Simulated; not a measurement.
# Si3SnO8: the cell at several levels of theory, part 3 of 3

The system is Si3SnO8 built on the rutile host prototype, a generated structure that needn't be the ground state.

Plane waves.

**4. Relaxation with PBEsol**

Start: the result of step 2.

File input.yaml:

```yaml
crystal:
  lattice:
    - [3.0478096966, -3.1453703698, 0.0]
    - [3.0478096966, 3.1453703698, 0.0]
    - [0.0, 0.0, 5.6967877111]
  atoms:
    - { symbol: Si, position: [0.5, 0.5, 0.2614178193] }
    - { symbol: Sn, position: [0.0, 0.0, 0.0] }
    - { symbol: O, position: [0.2035100384, 0.2035100384, 0.2776694321] }
    - { symbol: O, position: [0.7964899616, 0.7964899616, 0.2776694321] }
    - { symbol: O, position: [0.674262936, 0.325737064, 0.0] }
    - { symbol: O, position: [0.325737064, 0.674262936, 0.0] }
    - { symbol: Si, position: [0.5, 0.5, 0.7385821807] }
    - { symbol: Si, position: [0.0, 0.0, 0.5] }
    - { symbol: O, position: [0.2035100384, 0.2035100384, 0.7223305679] }
    - { symbol: O, position: [0.7964899616, 0.7964899616, 0.7223305679] }
    - { symbol: O, position: [0.6928668091, 0.3071331909, 0.5] }
    - { symbol: O, position: [0.3071331909, 0.6928668091, 0.5] }
kpoints:
  mp_grid: { grid: [6, 6, 4] }
hamiltonian:
  xc: pbesol
scf:
  occupations: { method: fermi_dirac, width: 0.02 }
relax:
  f_tol: 0.005
  cell: {}
```

Standard output:

```text
Engine: dft, x86_64-unknown-linux-gnu
Pseudopotentials: kind: paw
Pseudopotential: Si, paw, valence charge 4, recommended cutoff 420 eV (normal), Si.paw
Pseudopotential: Sn, paw, valence charge 14, recommended cutoff 420 eV (normal), Sn.paw
Pseudopotential: O, paw, valence charge 6, recommended cutoff 420 eV (normal), O.paw
Functional definition: PBEsol
  exchange = pbesol_x
  correlation = pbesol_c
Crystal: 12 atoms, lattice volume = 109.224 Å³
Basis set: ecut = 420 eV, 2123 PW (Γ), exchange–correlation on 60×60×80 points (8 copies of the dense FFT grid, shifted against one another)
Bands: 49, of which v1, the nominal top of the filled ones, is band 37 counted from 1 (36 counted from 0)
Symmetry: 8 space group operations
Space group: Cmmm (ITA 65), of the structure as read, at distance tolerance 4.8e-5 Å
k-points: 39 of 144
Non-local potential: Si, projectors of the file, l = 0: 2, l = 1: 2, l = 2: 2
Non-local potential: Sn, projectors of the file, l = 0: 2, l = 1: 2, l = 2: 2, l = 3: 2
Non-local potential: O, projectors of the file, l = 0: 2, l = 1: 2, l = 2: 1
PAW form: soft (Blöchl's): semilocal exchange-correlation on the pseudo side does not see the compensation charge
PAW frozen core: Si, regenerated for the run's functional, and the local potential with it (the file was generated under x = pbe(κ = 0.804, μ = 0.2195149727645171), c = pbe(β = 0.06672455060314922))
PAW frozen core: Sn, regenerated for the run's functional, and the local potential with it (the file was generated under x = pbe(κ = 0.804, μ = 0.2195149727645171), c = pbe(β = 0.06672455060314922))
PAW frozen core: O, regenerated for the run's functional, and the local potential with it (the file was generated under x = pbe(κ = 0.804, μ = 0.2195149727645171), c = pbe(β = 0.06672455060314922))
PAW one-centre angular grid: Si, 110 points (default); XC on 64 Gauss nodes
PAW one-centre angular grid: Sn, 590 points (default); XC on 64 Gauss nodes
PAW one-centre angular grid: O, 110 points (default); XC on 64 Gauss nodes
Initial density: superposition of atomic densities (neutral atoms: chi_scale 0, normalization atom), corrected by the library's trained network
Initial wavefunctions: pseudopotential atomic-orbital guess
Functional: x = pbesol(κ = 0.804, μ = 0.12345679012345678), c = pbesol(β = 0.046)
SCF iter   1: F=—  HF=-12309.493376 eV  |F-HF|=—  |Δ(HF+E_count)|=         —  Δρ=1.58e-2  dr2=2.06e-1  ethr=1.77e-3  ⟨swp⟩=8.2  Hψ=9406  notcnv=0  defer=35
preconditioner: auto → Resta (q_TF=auto, 2.557 Å⁻¹)  ε∞=3.8  [insulator: Δε(μ)=2.934 eV  Ē_g=18.347 eV  σ=0.020 eV  W_gap=1.00  n_scr=28 (ndim 8)  ℏωp=30.6 eV  f_vac=0.000  D(μ)=0.00/eV (n_scr^D=0)  ε∞_Penn≈3.8]
SCF iter   2: F=—  HF=-12309.431432 eV  |F-HF|=—  |Δ(HF+E_count)|=   6.19e-2  Δρ=2.55e-3  dr2=4.40e-3  ethr=2.78e-4  ⟨swp⟩=2.4  Hψ=3351  notcnv=0  defer=174
SCF iter   3: F=—  HF=-12309.431116 eV  |F-HF|=—  |Δ(HF+E_count)|=   3.15e-4  Δρ=1.23e-3  dr2=1.24e-3  ethr=5.95e-6  ⟨swp⟩=2.1  Hψ=3373  notcnv=0  defer=174
SCF iter   4: F=—  HF=-12309.431119 eV  |F-HF|=—  |Δ(HF+E_count)|=   2.97e-6  Δρ=6.11e-4  dr2=2.77e-4  ethr=1.68e-6  ⟨swp⟩=2.2  Hψ=2588  notcnv=0  defer=174
SCF iter   5: F=—  HF=-12309.430921 eV  |F-HF|=—  |Δ(HF+E_count)|=   1.98e-4  Δρ=1.12e-4  dr2=1.30e-5  ethr=3.75e-7  ⟨swp⟩=2.0  Hψ=2618  notcnv=0  defer=174
SCF iter   6: F=—  HF=-12309.430805 eV  |F-HF|=—  |Δ(HF+E_count)|=   1.16e-4  Δρ=3.61e-5  dr2=1.17e-6  ethr=1.75e-8  ⟨swp⟩=2.0  Hψ=2665  notcnv=0  defer=174
SCF iter   7: F=—  HF=-12309.430806 eV  |F-HF|=—  |Δ(HF+E_count)|=   5.47e-7  Δρ=2.03e-5  dr2=3.25e-7  ethr=1.59e-9  ⟨swp⟩=2.0  Hψ=2812  notcnv=0  defer=174
SCF iter   8: F=-12309.430806 eV  HF=-12309.430806 eV  |F-HF|=2.11e-9  |Δ(HF+E_count)|=   5.07e-8  Δρ=4.03e-6  dr2=1.44e-8  ethr=1.35e-10  ⟨swp⟩=5.0  Hψ=6588  notcnv=0
SCF 1 converged in 8 iterations: F = -12309.430806 eV  dr2 = 1.44e-8
relax step   1: F+E_penalty+E_count = -12309.43080576 eV  Δ(F+E_penalty+E_count) = +0.000e0 eV  max|allowed force component| = 6.327e-2 eV/Å  Δτ_max = 0.0000 Å  P = -6.455 GPa  Ω = 109.224 Å³  (8 SCF iters, dr2 threshold 1.00e-7 eV, accepted)
Crystal: 12 atoms, lattice volume = 107.671 Å³
Basis set: ecut = 420 eV, 2107 PW (Γ), exchange–correlation on 60×60×80 points (8 copies of the dense FFT grid, shifted against one another)
Initial density: handed on by an earlier stage of this run
Initial wavefunctions: those handed on with the density
iter 1 solved again at ethr=1.15e-5 eV; its pass at ethr=3.10e-3 eV (dr2=8.53e-3 eV) is discarded
SCF iter   1: F=—  HF=-12309.487051 eV  |F-HF|=—  |Δ(HF+E_count)|=         —  Δρ=3.20e-3  dr2=8.67e-3  ethr=1.15e-5  ⟨swp⟩=4.7  Hψ=8341  notcnv=0  defer=2
preconditioner: auto → Resta (q_TF=auto, 2.563 Å⁻¹)  ε∞=3.7  [insulator: Δε(μ)=3.250 eV  Ē_g=18.599 eV  σ=0.020 eV  W_gap=1.00  n_scr=28 (ndim 8)  ℏωp=30.8 eV  f_vac=0.000  D(μ)=0.00/eV (n_scr^D=0)  ε∞_Penn≈3.7]
SCF iter   2: F=—  HF=-12309.484476 eV  |F-HF|=—  |Δ(HF+E_count)|=   2.57e-3  Δρ=9.14e-4  dr2=7.54e-4  ethr=1.15e-5  ⟨swp⟩=2.2  Hψ=3308  notcnv=0
SCF iter   3: F=—  HF=-12309.484189 eV  |F-HF|=—  |Δ(HF+E_count)|=   2.87e-4  Δρ=4.37e-4  dr2=1.88e-4  ethr=1.02e-6  ⟨swp⟩=2.6  Hψ=2871  notcnv=0
SCF iter   4: F=—  HF=-12309.484167 eV  |F-HF|=—  |Δ(HF+E_count)|=   2.19e-5  Δρ=8.06e-5  dr2=7.10e-6  ethr=2.55e-7  ⟨swp⟩=2.0  Hψ=3273  notcnv=0
SCF iter   5: F=—  HF=-12309.484168 eV  |F-HF|=—  |Δ(HF+E_count)|=   9.44e-7  Δρ=4.04e-5  dr2=1.29e-6  ethr=1.62e-9  ⟨swp⟩=5.0  Hψ=6976  notcnv=0
SCF iter   6: F=-12309.484168 eV  HF=-12309.484168 eV  |F-HF|=9.15e-8  |Δ(HF+E_count)|=   1.52e-7  Δρ=1.73e-5  dr2=2.35e-7  ethr=1.62e-9  ⟨swp⟩=4.2  Hψ=5998  notcnv=0
SCF 2 converged in 6 iterations: F = -12309.484168 eV  dr2 = 2.35e-7
relax step   2: F+E_penalty+E_count = -12309.48416837 eV  Δ(F+E_penalty+E_count) = -5.336e-2 eV  max|allowed force component| = 1.512e-1 eV/Å  Δτ_max = 0.0048 Å  P = -2.682 GPa  Ω = 107.671 Å³  energy of the carried Pulay correction = +1.001e-2 eV  (6 SCF iters, dr2 threshold 1.20e-6 eV, accepted)
Crystal: 12 atoms, lattice volume = 106.521 Å³
Basis set: ecut = 420 eV, 2075 PW (Γ), exchange–correlation on 60×60×80 points (8 copies of the dense FFT grid, shifted against one another)
iter 1 solved again at ethr=6.68e-6 eV; its pass at ethr=3.10e-3 eV (dr2=4.94e-3 eV) is discarded
SCF iter   1: F=—  HF=-12309.504715 eV  |F-HF|=—  |Δ(HF+E_count)|=         —  Δρ=2.45e-3  dr2=4.88e-3  ethr=6.68e-6  ⟨swp⟩=4.5  Hψ=8301  notcnv=0
preconditioner: auto → Resta (q_TF=auto, 2.568 Å⁻¹)  ε∞=3.7  [insulator: Δε(μ)=3.376 eV  Ē_g=18.719 eV  σ=0.020 eV  W_gap=1.00  n_scr=28 (ndim 8)  ℏωp=30.9 eV  f_vac=0.000  D(μ)=0.00/eV (n_scr^D=0)  ε∞_Penn≈3.7]
SCF iter   2: F=—  HF=-12309.503314 eV  |F-HF|=—  |Δ(HF+E_count)|=   1.40e-3  Δρ=7.57e-4  dr2=4.45e-4  ethr=6.59e-6  ⟨swp⟩=2.0  Hψ=3294  notcnv=0
SCF iter   3: F=—  HF=-12309.503079 eV  |F-HF|=—  |Δ(HF+E_count)|=   2.35e-4  Δρ=3.58e-4  dr2=1.12e-4  ethr=6.02e-7  ⟨swp⟩=1.2  Hψ=2117  notcnv=0
SCF iter   4: F=—  HF=-12309.503067 eV  |F-HF|=—  |Δ(HF+E_count)|=   1.23e-5  Δρ=5.30e-5  dr2=3.07e-6  ethr=1.51e-7  ⟨swp⟩=2.2  Hψ=3330  notcnv=0
SCF iter   5: F=-12309.503067 eV  HF=-12309.503068 eV  |F-HF|=1.91e-7  |Δ(HF+E_count)|=   5.87e-7  Δρ=2.68e-5  dr2=6.20e-7  ethr=1.62e-9  ⟨swp⟩=4.3  Hψ=6254  notcnv=0
SCF 3 converged in 5 iterations: F = -12309.503067 eV  dr2 = 6.20e-7
relax step   3: F+E_penalty+E_count = -12309.50306733 eV  Δ(F+E_penalty+E_count) = -1.890e-2 eV  max|allowed force component| = 5.674e-2 eV/Å  Δτ_max = 0.0042 Å  P = +0.117 GPa  Ω = 106.521 Å³  energy of the carried Pulay correction = +1.752e-2 eV  (5 SCF iters, dr2 threshold 1.20e-6 eV, accepted)
[... 8 lines left out ...]
relax step   4: F+E_penalty+E_count = -12309.50368500 eV  Δ(F+E_penalty+E_count) = -6.177e-4 eV  max|allowed force component| = 3.144e-2 eV/Å  Δτ_max = 0.0014 Å  P = +0.094 GPa  Ω = 106.495 Å³  energy of the carried Pulay correction = +1.769e-2 eV  (4 SCF iters, dr2 threshold 3.42e-7 eV, accepted)
[... 8 lines left out ...]
relax step   5: F+E_penalty+E_count = -12309.50390764 eV  Δ(F+E_penalty+E_count) = -2.226e-4 eV  max|allowed force component| = 6.847e-3 eV/Å  Δτ_max = 0.0016 Å  P = +0.015 GPa  Ω = 106.486 Å³  energy of the carried Pulay correction = +1.775e-2 eV  (4 SCF iters, dr2 threshold 2.20e-7 eV, accepted)
[... 7 lines left out ...]
relax step   6: F+E_penalty+E_count = -12309.50390249 eV  Δ(F+E_penalty+E_count) = +5.152e-6 eV  max|allowed force component| = 1.018e-2 eV/Å  Δτ_max = 0.0006 Å  P = +0.000 GPa  Ω = 106.486 Å³  energy of the carried Pulay correction = +1.774e-2 eV  (5 SCF iters, dr2 threshold 7.76e-9 eV, rejected (line search))
[... 9 lines left out ...]
relax step   7: F+E_penalty+E_count = -12309.50390016 eV  Δ(F+E_penalty+E_count) = +7.482e-6 eV  max|allowed force component| = 1.494e-3 eV/Å  Δτ_max = 0.0002 Å  P = +0.002 GPa  Ω = 106.488 Å³  energy of the carried Pulay correction = +1.774e-2 eV  (6 SCF iters, accepted)
[... 10 lines left out ...]
relax step   8: F+E_penalty+E_count = -12309.48869182 eV  Δ(F+E_penalty+E_count) = +1.521e-2 eV  max|allowed force component| = 8.594e-4 eV/Å  Δτ_max = 0.0000 Å  P = -0.257 GPa  Ω = 106.488 Å³  stress off target by 2.70e-1 GPa  SCF on the basis re-selected at this cell (its energy is not comparable with the rows above)  (6 SCF iters)
[... 9 lines left out ...]
relax step   9: F+E_penalty+E_count = -12309.48950210 eV  Δ(F+E_penalty+E_count) = -8.103e-4 eV  max|allowed force component| = 4.839e-3 eV/Å  Δτ_max = 0.0005 Å  P = +0.009 GPa  Ω = 106.378 Å³  energy of the carried Pulay correction = +7.254e-4 eV  (4 SCF iters, dr2 threshold 1.82e-7 eV, accepted)
iter 1 solved again at ethr=1.88e-7 eV; its pass at ethr=3.10e-3 eV (dr2=1.39e-4 eV) is discarded
SCF iter   1: F=—  HF=-12309.489068 eV  |F-HF|=—  |Δ(HF+E_count)|=         —  Δρ=1.24e-5  dr2=4.36e-8  ethr=1.88e-7  ⟨swp⟩=4.9  Hψ=17168  notcnv=0
eigensolver tolerance schedule: the retry pair's looser diagonalisation over-reported the residual by 3189.21 of it (diagonalisation noise at 0.24 of the residual, at the tolerance the schedule requests for it); recorded, not acted on — ethr = c·dr2/N_el stays at c = 1.0e-1
preconditioner: auto → Resta (q_TF=auto, 2.568 Å⁻¹)  ε∞=3.7  [insulator: Δε(μ)=3.364 eV  Ē_g=18.719 eV  σ=0.020 eV  W_gap=1.00  n_scr=28 (ndim 8)  ℏωp=31.0 eV  f_vac=0.000  D(μ)=0.00/eV (n_scr^D=0)  ε∞_Penn≈3.7]
SCF iter   2: F=—  HF=-12309.488840 eV  |F-HF|=—  |Δ(HF+E_count)|=   2.28e-4  Δρ=5.76e-6  dr2=1.40e-8  ethr=5.89e-11  ⟨swp⟩=3.0  Hψ=4332  notcnv=0
SCF iter   3: F=—  HF=-12309.488840 eV  |F-HF|=—  |Δ(HF+E_count)|=   9.03e-9  Δρ=1.92e-6  dr2=2.55e-9  ethr=1.90e-11  ⟨swp⟩=2.2  Hψ=3009  notcnv=0
SCF iter   4: F=—  HF=-12309.488840 eV  |F-HF|=—  |Δ(HF+E_count)|=   1.26e-9  Δρ=6.14e-7  dr2=3.02e-10  ethr=3.45e-12  ⟨swp⟩=2.0  Hψ=2832  notcnv=0
SCF iter   5: F=-12309.488840 eV  HF=-12309.488840 eV  |F-HF|=1.27e-11  |Δ(HF+E_count)|=  1.27e-11  Δρ=2.33e-7  dr2=3.57e-11  ethr=1.00e-12  ⟨swp⟩=7.8  Hψ=7568  notcnv=0
SCF 10 converged in 5 iterations: F = -12309.488840 eV  dr2 = 3.57e-11
relax step  10: F+E_penalty+E_count = -12309.48883986 eV  Δ(F+E_penalty+E_count) = +6.622e-4 eV  max|allowed force component| = 4.838e-3 eV/Å  Δτ_max = 0.0000 Å  P = +0.003 GPa  Ω = 106.378 Å³  stress off target by 9.67e-3 GPa  SCF on the basis re-selected at this cell (its energy is not comparable with the rows above)  (5 SCF iters)
basis re-selected at this cell: Δ(F+E_penalty+E_count) = +6.622e-4 eV, ΔP = -0.006 GPa vs the last step (what re-selecting the basis moved, of the pressure what is left beyond the Pulay correction that the steps carried, after the strain that the cell walked since its last selection, with what the two solves' SCF thresholds leave and, on support functions, any second-order correction that the steps lacked; it is no measure of the basis error at this ecutwfc). This SCF's stress stands 9.67e-3 GPa from its target on what of the cell is left free (relax.cell.stress_tol is 5.00e-2 GPa) and its largest allowed force component is 4.84e-3 eV/Å (relax.f_tol is 5.00e-3 eV/Å): within both
SCF converged after 5 iterations
Free energy (F): -12309.488840 eV
Harris-Foulkes:  -12309.488840 eV  (|F-HF|=1.27e-11)
Internal energy: -12309.488840 eV  (E = F + TS)
E sigma→0 (E₀):  -12309.488840 eV
Fermi energy:    11.924442 eV
--- Per-component energies (eV) ---
  E_band       = 37.831802
  E_kinetic    = 1753.063790
  E_local      = -3301.429000  (includes V_loc(G=0)·N_el)
  E_nonlocal   = 425.080278
  E_hartree    = 1414.406805
  E_xc         = -1131.755723
  E_vxc        = -994.994322  (∫ρ·V_xc dr)
  E_paw        = -6797.998011  (= ΣΔE_a)
  E_vpaw       = -672.722473  (= ΣTr[D̂ρ^β])
  E_aug_tail   = 0.020107  (compensation charges beyond the density's cutoff)
  E_ewald      = -4671.538910
  E_core_change = 0.661825  (= ΣΔE_core)
  E_smearing   = -0.000000  (= −TS)
  E_closure    = -0.000000  (closes the sum)
  Σ components = -12309.488840   (vs F -12309.488840, Δ=0.00e0)
--- Forces (eV/Å), atoms counted from 1 ---
  atom   1  Si     0.00000000     0.00000000     0.00113125
  atom   2  Sn     0.00000000     0.00000000    -0.00000000
  atom   3  O      0.00176705     0.00000000    -0.00022008
  atom   4  O     -0.00176705    -0.00000000    -0.00022008
  atom   5  O     -0.00000000     0.00483813    -0.00000000
  atom   6  O      0.00000000    -0.00483813     0.00000000
  atom   7  Si    -0.00000000     0.00000000    -0.00113125
  atom   8  Si    -0.00000000     0.00000000    -0.00000000
  atom   9  O      0.00176705     0.00000000     0.00022008
  atom  10  O     -0.00176705    -0.00000000     0.00022008
  atom  11  O      0.00000000     0.00101321    -0.00000000
  atom  12  O     -0.00000000    -0.00101321     0.00000000
  max |Σ_I F_I| component: 1.73e-18 eV/Å
--- Stress (GPa, compression-positive) ---
       -0.004642      -0.000000       0.000000
       -0.000000       0.009672       0.000000
        0.000000       0.000000       0.003889
  P = ⅓ Tr σ = 0.0030 GPa (0.030 kbar)
--- Band table (eV; the first three rows and the last of 39) ---
  k-point 0: bands = ["-11.5562", "-11.1502", "-11.0263", "-10.2412", "-10.1962", "-10.1738", "-9.0816", "-8.5858", "-8.5530", "-7.7636", "-7.2073", "-7.1663", "-6.8539", "-0.1132", "0.8815", "1.5915", "3.4353", "4.1820", "4.3271", "4.3650", "4.5224", "4.6612", "4.7564", "5.1699", "5.3603", "6.0838", "6.7943", "7.1835", "7.2868", "7.7033", "7.7812", "7.8501", "7.8895", "8.1184", "9.2893", "9.4904", "10.2424", "13.6065", "15.6704", "16.9624", "17.4706", "18.3630", "18.3999", "20.0729", "20.7342", "21.3174", "21.5956", "22.5477", "22.5589"]
  k-point 1: bands = ["-11.3861", "-11.1811", "-11.0054", "-10.2766", "-10.1974", "-10.1737", "-9.7824", "-8.3396", "-7.9929", "-7.6829", "-7.2615", "-7.2215", "-7.0881", "-0.2191", "0.5920", "2.6154", "3.7168", "3.7736", "4.5051", "4.7034", "4.7075", "4.8707", "4.9023", "5.0174", "5.3328", "5.7203", "6.3426", "6.4540", "6.7861", "7.1318", "7.3365", "8.1072", "8.2253", "8.4634", "9.2027", "9.5510", "10.0939", "14.3805", "16.1471", "17.7760", "17.7783", "18.0801", "19.3223", "19.4223", "20.3344", "20.9591", "22.0453", "22.3168", "22.4537"]
  k-point 2: bands = ["-11.2104", "-11.1530", "-10.8132", "-10.6393", "-10.1985", "-10.1737", "-10.1111", "-7.9943", "-7.6747", "-7.4839", "-7.4751", "-7.4546", "-7.2404", "-0.3450", "0.5928", "3.4027", "4.0556", "4.1678", "4.5067", "4.5794", "4.6410", "4.7617", "5.1392", "5.5908", "5.6069", "5.6873", "5.8188", "5.9389", "6.0043", "6.0573", "6.5556", "8.3480", "8.5712", "9.0215", "9.0511", "9.5422", "9.8425", "15.3013", "16.2434", "18.1399", "18.6146", "18.8044", "19.4408", "19.6043", "19.8880", "20.0161", "21.8327", "22.4546", "22.5698"]
  k-point 38: bands = ["-11.4066", "-11.2556", "-10.4485", "-10.2074", "-10.1488", "-9.7269", "-8.8917", "-8.7808", "-8.3946", "-8.1970", "-7.7604", "-7.7199", "-7.6505", "1.0216", "1.2722", "2.0000", "2.1076", "3.9980", "4.1509", "4.3333", "4.4996", "5.0624", "5.2246", "5.6609", "5.7099", "5.8236", "6.3887", "6.7431", "6.9081", "7.9282", "8.1655", "8.3506", "8.3586", "8.7188", "8.9299", "8.9871", "9.2755", "15.4999", "17.0462", "17.0548", "17.9295", "19.3160", "19.3442", "20.6398", "20.8206", "21.0363", "21.1156", "21.5436", "21.9839"]
--- Relaxed structure (8 steps of the walk, 7 accepted, 2 SCFs on fresh bases) ---
  F+E_penalty+E_count = -12309.48883986 eV   max|allowed force component| = 4.838e-3 eV/Å   (the final SCF, on the basis selected at the relaxed cell)
  cell:  # Å, volume = 106.3776 Å³
    - [3.018995839135687, -3.1102552158644343, 0.0]
    - [3.018995839135687, 3.1102552158644343, 0.0]
    - [0.0, 0.0, 5.664499067486484]
  atoms:
    - { symbol: Si, position: [0.49999999999999994, 0.49999999999999994, 0.26125143288110114] }
    - { symbol: Sn, position: [1.213632481531548e-20, 6.391361874992262e-21, 1.5661598834657155e-20] }
    - { symbol: O, position: [0.20421373007610716, 0.20421373007610716, 0.2774522927980426] }
    - { symbol: O, position: [0.7957862699238926, 0.7957862699238926, 0.2774522927980426] }
    - { symbol: O, position: [0.6747500235521041, 0.32524997644789577, 1.5661598834657155e-20] }
    - { symbol: O, position: [0.32524997644789577, 0.6747500235521041, 1.5661598834657155e-20] }
    - { symbol: Si, position: [0.49999999999999994, 0.49999999999999994, 0.7387485671188989] }
    - { symbol: Si, position: [1.213632481531548e-20, 6.391361874992262e-21, 0.5] }
    - { symbol: O, position: [0.20421373007610716, 0.20421373007610716, 0.7225477072019574] }
    - { symbol: O, position: [0.7957862699238926, 0.7957862699238926, 0.7225477072019574] }
    - { symbol: O, position: [0.6942567330217901, 0.30574326697820975, 0.5] }
    - { symbol: O, position: [0.30574326697820975, 0.6942567330217901, 0.5] }
```

Wall time 9.3 s (1 × NVIDIA H100 80GB HBM3 with 2 threads of AMD EPYC 7R13 (Zen 3), shared host); peak host memory 1.1 GiB.

The path of the relaxation:

```csv
step,energy change (meV/atom),largest force (eV/Å),pressure (GPa),volume (Å³/atom)
1,0.0,0.0633,-6.45,9.102
2,-4.4,0.1512,-2.68,8.973
3,-6.0,0.0567,0.12,8.877
4,-6.1,0.0314,0.09,8.875
5,-6.1,0.0068,0.02,8.874
6*,-6.1,0.0102,0.00,8.874
7,-6.1,0.0015,0.00,8.874
8,-4.8,0.0009,-0.26,8.874
9,-4.9,0.0048,0.01,8.865
10,-4.8,0.0048,0.00,8.865
```

A star marks a trial step that the optimiser took back.

Steps 8, 10 solve the same cell on a plane-wave basis chosen anew, so the energy can jump there without a move.

The table lists every geometry solved, with passes on a fresh basis, whose energies don't compare exactly with the rows above.

|  | before | after | change |
| --- | --- | --- | --- |
| a (Å) | 6.096 | 6.038 | -0.95 % |
| b (Å) | 6.291 | 6.221 | -1.12 % |
| c (Å) | 5.697 | 5.664 | -0.57 % |
| volume (Å³/atom) | 9.102 | 8.865 | -2.61 % |
| shortest distance (Å) | 1.773 | 1.763 | -0.53 % |
| space group | Cmmm | Cmmm | same |

**5. All levels compared**

This closing draws on all 3 parts.

| level | a (Å) | b (Å) | c (Å) | volume (Å³/atom) | space group | SCF geometries |
| --- | --- | --- | --- | --- | --- | --- |
| PBE | 6.096 | 6.291 | 5.697 | 9.102 | Cmmm | 11 |
| r2SCAN | 6.020 | 6.210 | 5.647 | 8.797 | Cmmm | 8 |
| PBEsol | 6.038 | 6.221 | 5.664 | 8.865 | Cmmm | 10 |

From the start to the first minimum the volume moved by -10.5 %. The volume runs from r2SCAN (least) to PBE (most), a spread of 3.5 %, or 1.1 % in length if all axes shared it alike.
